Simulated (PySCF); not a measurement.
**Ga2⁺ with other numerical set-ups**

Aim: see how much the energy and properties of Ga2⁺ depend on the numerical set-up.

The runs use PySCF 2.14.0; method and basis as typed in the scripts.

5 further runs of the same task are left out: 5 that didn't finish.

## 1. The starting structure

Ga2⁺: 2 atoms, charge 1, spin multiplicity 2.

Bond lengths: Ga1–Ga2 2.510 Å.

## 2. Base script

File input.py:

```python
from pyscf import gto, scf

mol = gto.M(
    atom='Ga 0 0 0; Ga 0 0 2.51',
    basis='6-31g',
    charge=1,
    spin=1,
    verbose=4,
)
mf = scf.UHF(mol)
mf.kernel()
mf.nuc_grad_method().kernel()
mf.dip_moment()
print('orbital energies (hartree):', [e[max(0, n-3):n+3].round(4) for e, n in zip(mf.mo_energy, mol.nelec)])
```

Launch:

```
$ OMP_NUM_THREADS=1 python input.py
```

Its log is not repeated here.

Base result: E(SCF) = -3845.585024 Eh, 10 cycles, ⟨S²⟩ = 0.752, gradient on the second atom -0.0342 Eh/bohr.

The bond length is a typed value, not an optimised one. The dipole of an ion depends on the origin.

## 3. Density fitting auto

Edit 1 changes density fitting: none → auto.

input.py: that of step 2 with these lines changed.

```diff
@@ -10,2 +10,3 @@
 mf = scf.UHF(mol)
+mf = mf.density_fit()
 mf.kernel()
```

Launch:

```
$ OMP_NUM_THREADS=1 python input.py
```

The log of the run:

```text
PySCF version 2.14.0

[INPUT] verbose = 4
[INPUT] num. atoms = 2
[INPUT] num. electrons = 61
[INPUT] charge = 1
[INPUT] spin (= nelec alpha-beta = 2S) = 1
[INPUT] symmetry False subgroup None
[INPUT] Mole.unit = angstrom
[INPUT] Symbol           X                Y                Z      unit          X                Y                Z       unit  Magmom
[INPUT]  1 Ga     0.000000000000   0.000000000000   0.000000000000 AA    0.000000000000   0.000000000000   0.000000000000 Bohr   0.0
[INPUT]  2 Ga     0.000000000000   0.000000000000   2.510000000000 AA    0.000000000000   0.000000000000   4.743212572658 Bohr   0.0

nuclear repulsion = 202.605298682916
number of shells = 22
number of NR pGTOs = 180
number of NR cGTOs = 54
basis = 6-31g
ecp = {}

******** <class 'pyscf.df.df_jk.DFUHF'> ********
method = DFUHF
initial guess = minao
damping factor = 0
level_shift factor = 0
DIIS = <class 'pyscf.scf.diis.CDIIS'>
diis_start_cycle = 1
diis_space = 8
diis_damp = 0
SCF conv_tol = 1e-09
SCF conv_tol_grad = None
SCF max_cycles = 50
direct_scf = False
number electrons alpha = 31  beta = 30
Set gradient conv threshold to 3.16228e-05
******** <class 'pyscf.df.df.DF'> ********
auxbasis = cc-pvdz-jkfit
init E= -3843.70526512073

[... the frontier-level lines of each cycle are left out ...]

cycle= 1 E= -3844.58231731661  delta_E= -0.877  |g|= 0.0998  |ddm|= 1.01
cycle= 2 E= -3844.60151077982  delta_E= -0.0192  |g|= 0.0237  |ddm|= 0.43
cycle= 3 E= -3844.60254106086  delta_E= -0.00103  |g|= 0.00809  |ddm|= 0.0962
cycle= 4 E= -3844.60264377234  delta_E= -0.000103  |g|= 0.00398  |ddm|= 0.0307
cycle= 5 E= -3844.60266130007  delta_E= -1.75e-05  |g|= 0.000864  |ddm|= 0.0156
cycle= 6 E= -3844.60266320502  delta_E= -1.9e-06  |g|= 0.000273  |ddm|= 0.00584
cycle= 7 E= -3844.60266349813  delta_E= -2.93e-07  |g|= 0.00011  |ddm|= 0.00197
cycle= 8 E= -3844.60266355739  delta_E= -5.93e-08  |g|= 2.17e-05  |ddm|= 0.00102
cycle= 9 E= -3844.60266355919  delta_E= -1.8e-09  |g|= 2.65e-06  |ddm|= 0.000257
cycle= 10 E= -3844.60266355921  delta_E= -1.82e-11  |g|= 4.82e-07  |ddm|= 2.14e-05
Extra cycle  E= -3844.6026635592  delta_E= 3.64e-12  |g|= 1.97e-07  |ddm|= 2.63e-06
converged SCF energy = -3844.6026635592  <S^2> = 0.75151438  2S+1 = 2.0015138

******** <class 'pyscf.df.grad.uhf.Gradients'> for <class 'pyscf.df.df_jk.DFUHF'> ********
unit = Eh/Bohr
--------------- DFUHF gradients ---------------
         x                y                z
0 Ga     0.0000000000    -0.0000000000     0.0317418106
1 Ga    -0.0000000000     0.0000000000    -0.0317418106
----------------------------------------------

WARN: System has nonzero charge 1; the dipole moment is origin-dependent.
Location of origin: [0. 0. 0.]

Dipole moment(X, Y, Z, Debye):  0.00000,  0.00000,  6.02802
orbital energies (hartree): [array([-0.7613, -0.5705, -0.4185, -0.2058, -0.2029, -0.1504]), array([-1.3058, -0.7177, -0.544 , -0.1976, -0.1913, -0.1702])]
```

It took 1.8 s on 1 thread of Intel Xeon Platinum 8488C, shared host; peak memory 0.18 GiB.

This run: E(SCF) = -3844.602664 Eh (+26.7314 eV from the base), 10 cycles, ⟨S²⟩ = 0.752, gradient on the second atom -0.0317 Eh/bohr.

Fitting should move the energy by under a millihartree an atom: this set doesn't cover the cores, and the row isn't comparable.

## 4. Spin-free X2C on

Edit 2 changes spin-free X2C: off → on.

input.py: that of step 2 with these lines changed.

```diff
@@ -10,2 +10,3 @@
 mf = scf.UHF(mol)
+mf = mf.sfx2c1e()
 mf.kernel()
```

Launch:

```
$ OMP_NUM_THREADS=1 python input.py
```

The log of the run:

```text
[... 20 set-up lines left out, the same as in an earlier log ...]
******** <class 'pyscf.x2c.sfx2c1e.sfX2C1eUHF'> ********
method = sfX2C1eUHF
[... 10 set-up lines left out, the same as in an earlier log ...]
direct_scf = True
direct_scf_tol = 1e-13
[... 2 set-up lines left out, the same as in an earlier log ...]
******** <class 'pyscf.x2c.sfx2c1e.SpinFreeX2CHelper'> ********
approx = 1e
xuncontract = 1
[... 1 set-up line left out, the same as in an earlier log ...]
init E= -3874.77552807008

[... the frontier-level lines of each cycle are left out ...]

cycle= 1 E= -3875.68382954895  delta_E= -0.908  |g|= 0.169  |ddm|= 0.923
cycle= 2 E= -3875.70370274123  delta_E= -0.0199  |g|= 0.0704  |ddm|= 0.394
cycle= 3 E= -3875.70522449415  delta_E= -0.00152  |g|= 0.0169  |ddm|= 0.0693
cycle= 4 E= -3875.70552758186  delta_E= -0.000303  |g|= 0.00316  |ddm|= 0.0542
cycle= 5 E= -3875.70555551311  delta_E= -2.79e-05  |g|= 0.000811  |ddm|= 0.0208
cycle= 6 E= -3875.705557538  delta_E= -2.02e-06  |g|= 0.00028  |ddm|= 0.00606
cycle= 7 E= -3875.70555785269  delta_E= -3.15e-07  |g|= 0.000112  |ddm|= 0.00199
cycle= 8 E= -3875.70555791343  delta_E= -6.07e-08  |g|= 1.96e-05  |ddm|= 0.00105
cycle= 9 E= -3875.70555791478  delta_E= -1.35e-09  |g|= 2.44e-06  |ddm|= 0.000229
cycle= 10 E= -3875.70555791479  delta_E= -7.28e-12  |g|= 3.87e-07  |ddm|= 1.99e-05
Extra cycle  E= -3875.7055579148  delta_E= -6.37e-12  |g|= 1.53e-07  |ddm|= 2.19e-06
converged SCF energy = -3875.7055579148  <S^2> = 0.75149633  2S+1 = 2.0014958

******** <class 'pyscf.grad.uhf.Gradients'> for <class 'pyscf.x2c.sfx2c1e.sfX2C1eUHF'> ********
unit = Eh/Bohr
--------------- sfX2C1eUHF gradients ---------------
         x                y                z
0 Ga    -0.0000000000    -0.0000000000     0.0328218234
1 Ga     0.0000000000     0.0000000000    -0.0328218234
----------------------------------------------
Dipole moment(X, Y, Z, Debye):  0.00000, -0.00000,  6.02802
orbital energies (hartree): [array([-0.7661, -0.5773, -0.4179, -0.205 , -0.2022, -0.1501]), array([-1.3727, -0.7223, -0.5508, -0.1966, -0.1905, -0.1694])]
```

Wall time 6.1 s (1 thread of Intel Xeon Platinum 8488C, shared host).

This run: E(SCF) = -3875.705558 Eh, 10 cycles, ⟨S²⟩ = 0.751, gradient on the second atom -0.0328 Eh/bohr.

## 5. Density fitting weigend

Edit 3 changes density fitting: none → weigend.

input.py: that of step 2 with these lines changed.

```diff
@@ -10,2 +10,3 @@
 mf = scf.UHF(mol)
+mf = mf.density_fit(auxbasis='weigend')
 mf.kernel()
```

Launch:

```
$ OMP_NUM_THREADS=1 python input.py
```

The log of the run:

```text
[... 36 set-up lines left out, the same as in an earlier log ...]
auxbasis = weigend
init E= -3808.79771580783

[... the frontier-level lines of each cycle are left out ...]

cycle= 1 E= -3809.75277188168  delta_E= -0.955  |g|= 1.02  |ddm|= 1.47
cycle= 2 E= -3809.85177256399  delta_E= -0.099  |g|= 0.743  |ddm|= 1.05
cycle= 3 E= -3809.93615715832  delta_E= -0.0844  |g|= 0.016  |ddm|= 0.295
cycle= 4 E= -3809.93661894811  delta_E= -0.000462  |g|= 0.00394  |ddm|= 0.0682
cycle= 5 E= -3809.93666345836  delta_E= -4.45e-05  |g|= 0.000866  |ddm|= 0.027
cycle= 6 E= -3809.93666563098  delta_E= -2.17e-06  |g|= 0.000268  |ddm|= 0.00647
cycle= 7 E= -3809.93666589609  delta_E= -2.65e-07  |g|= 0.000109  |ddm|= 0.00193
cycle= 8 E= -3809.93666595108  delta_E= -5.5e-08  |g|= 2.57e-05  |ddm|= 0.000913
cycle= 9 E= -3809.93666595373  delta_E= -2.65e-09  |g|= 4.2e-06  |ddm|= 0.000282
cycle= 10 E= -3809.93666595378  delta_E= -4.82e-11  |g|= 4.58e-07  |ddm|= 4.12e-05
Extra cycle  E= -3809.93666595378  delta_E= -9.09e-13  |g|= 1.88e-07  |ddm|= 2.5e-06
converged SCF energy = -3809.93666595378  <S^2> = 0.75153153  2S+1 = 2.0015309

******** <class 'pyscf.df.grad.uhf.Gradients'> for <class 'pyscf.df.df_jk.DFUHF'> ********
unit = Eh/Bohr
--------------- DFUHF gradients ---------------
         x                y                z
0 Ga     0.0000000000     0.0000000000    -0.0596255438
1 Ga    -0.0000000000     0.0000000000     0.0596255438
----------------------------------------------

WARN: System has nonzero charge 1; the dipole moment is origin-dependent.
Location of origin: [0. 0. 0.]

Dipole moment(X, Y, Z, Debye): -0.00000,  0.00000,  6.02802
orbital energies (hartree): [array([-0.761 , -0.571 , -0.4163, -0.2042, -0.2019, -0.1484]), array([-1.109 , -0.7182, -0.5451, -0.1959, -0.1903, -0.1695])]
```

Run time: 1.3 s. Hardware: 1 thread of Intel Xeon Platinum 8488C, shared host.

Result: E(SCF) = -3809.936666 Eh, 10 cycles, ⟨S²⟩ = 0.752, gradient on the second atom 0.0596 Eh/bohr.

The weigend set is made for the Coulomb term alone, and here it fits exchange too. Fitting should move the energy by under a millihartree an atom: this set doesn't cover the cores, and the row isn't comparable.

## 6. Density fitting def2-universal-jkfit

Edit 4 changes density fitting: none → def2-universal-jkfit.

input.py: that of step 2 with these lines changed.

```diff
@@ -10,2 +10,3 @@
 mf = scf.UHF(mol)
+mf = mf.density_fit(auxbasis='def2-universal-jkfit')
 mf.kernel()
```

Launch:

```
$ OMP_NUM_THREADS=1 python input.py
```

The log of the run:

```text
[... 36 set-up lines left out, the same as in an earlier log ...]
auxbasis = def2-universal-jkfit
init E= -3844.67530402049

[... the frontier-level lines of each cycle are left out ...]

cycle= 1 E= -3845.56395474656  delta_E= -0.889  |g|= 0.135  |ddm|= 1.01
cycle= 2 E= -3845.58333282243  delta_E= -0.0194  |g|= 0.0442  |ddm|= 0.397
cycle= 3 E= -3845.58443419058  delta_E= -0.0011  |g|= 0.0167  |ddm|= 0.0733
cycle= 4 E= -3845.58468513116  delta_E= -0.000251  |g|= 0.00333  |ddm|= 0.0494
cycle= 5 E= -3845.58471328683  delta_E= -2.82e-05  |g|= 0.000812  |ddm|= 0.0212
cycle= 6 E= -3845.58471531409  delta_E= -2.03e-06  |g|= 0.00027  |ddm|= 0.00614
cycle= 7 E= -3845.58471560163  delta_E= -2.88e-07  |g|= 0.000108  |ddm|= 0.00194
cycle= 8 E= -3845.58471565885  delta_E= -5.72e-08  |g|= 2.1e-05  |ddm|= 0.00101
cycle= 9 E= -3845.58471566051  delta_E= -1.66e-09  |g|= 2.59e-06  |ddm|= 0.00025
cycle= 10 E= -3845.58471566053  delta_E= -2e-11  |g|= 4.41e-07  |ddm|= 2.05e-05
Extra cycle  E= -3845.58471566053  delta_E=    0  |g|= 1.77e-07  |ddm|= 2.62e-06
converged SCF energy = -3845.58471566053  <S^2> = 0.75152567  2S+1 = 2.0015251

******** <class 'pyscf.df.grad.uhf.Gradients'> for <class 'pyscf.df.df_jk.DFUHF'> ********
unit = Eh/Bohr
--------------- DFUHF gradients ---------------
         x                y                z
0 Ga     0.0000000000    -0.0000000000     0.0341638184
1 Ga     0.0000000000     0.0000000000    -0.0341638184
----------------------------------------------

WARN: System has nonzero charge 1; the dipole moment is origin-dependent.
Location of origin: [0. 0. 0.]

Dipole moment(X, Y, Z, Debye):  0.00000, -0.00000,  6.02802
orbital energies (hartree): [array([-0.7599, -0.5686, -0.418 , -0.2053, -0.2027, -0.15  ]), array([-1.3799, -0.7164, -0.5422, -0.1972, -0.1911, -0.1701])]
```

Run time: 2.4 s. Hardware: 1 thread of Intel Xeon Platinum 8488C, shared host.

This run: E(SCF) = -3845.584716 Eh (+0.0084 eV from the base), 10 cycles, ⟨S²⟩ = 0.752, gradient on the second atom -0.0342 Eh/bohr.

## 7. Side by side

```tsv
run	E(SCF) (hartree)	from base (eV)	cycles	gap, α spin (eV)	functions
base	-3845.585024	0	10	5.79	54
density fitting auto	-3844.602664	+26.7314	10	5.79	54
spin-free X2C on	-3875.705558	-819.6215	10	5.79	54
density fitting weigend	-3809.936666	+970.0412	10	5.77	54
density fitting def2-universal-jkfit	-3845.584716	+0.0084	10	5.79	54
```

Wall time on 1 thread of Intel Xeon Platinum 8488C, shared host, start-up included: base 5.8 s; density fitting auto 1.8 s; spin-free X2C on 6.1 s; density fitting weigend 1.3 s; density fitting def2-universal-jkfit 2.4 s.

Scalar relativity lowers the total energy by 819.62 eV, nearly all of it in the inner shells; a basis contracted without relativity catches only part of it.
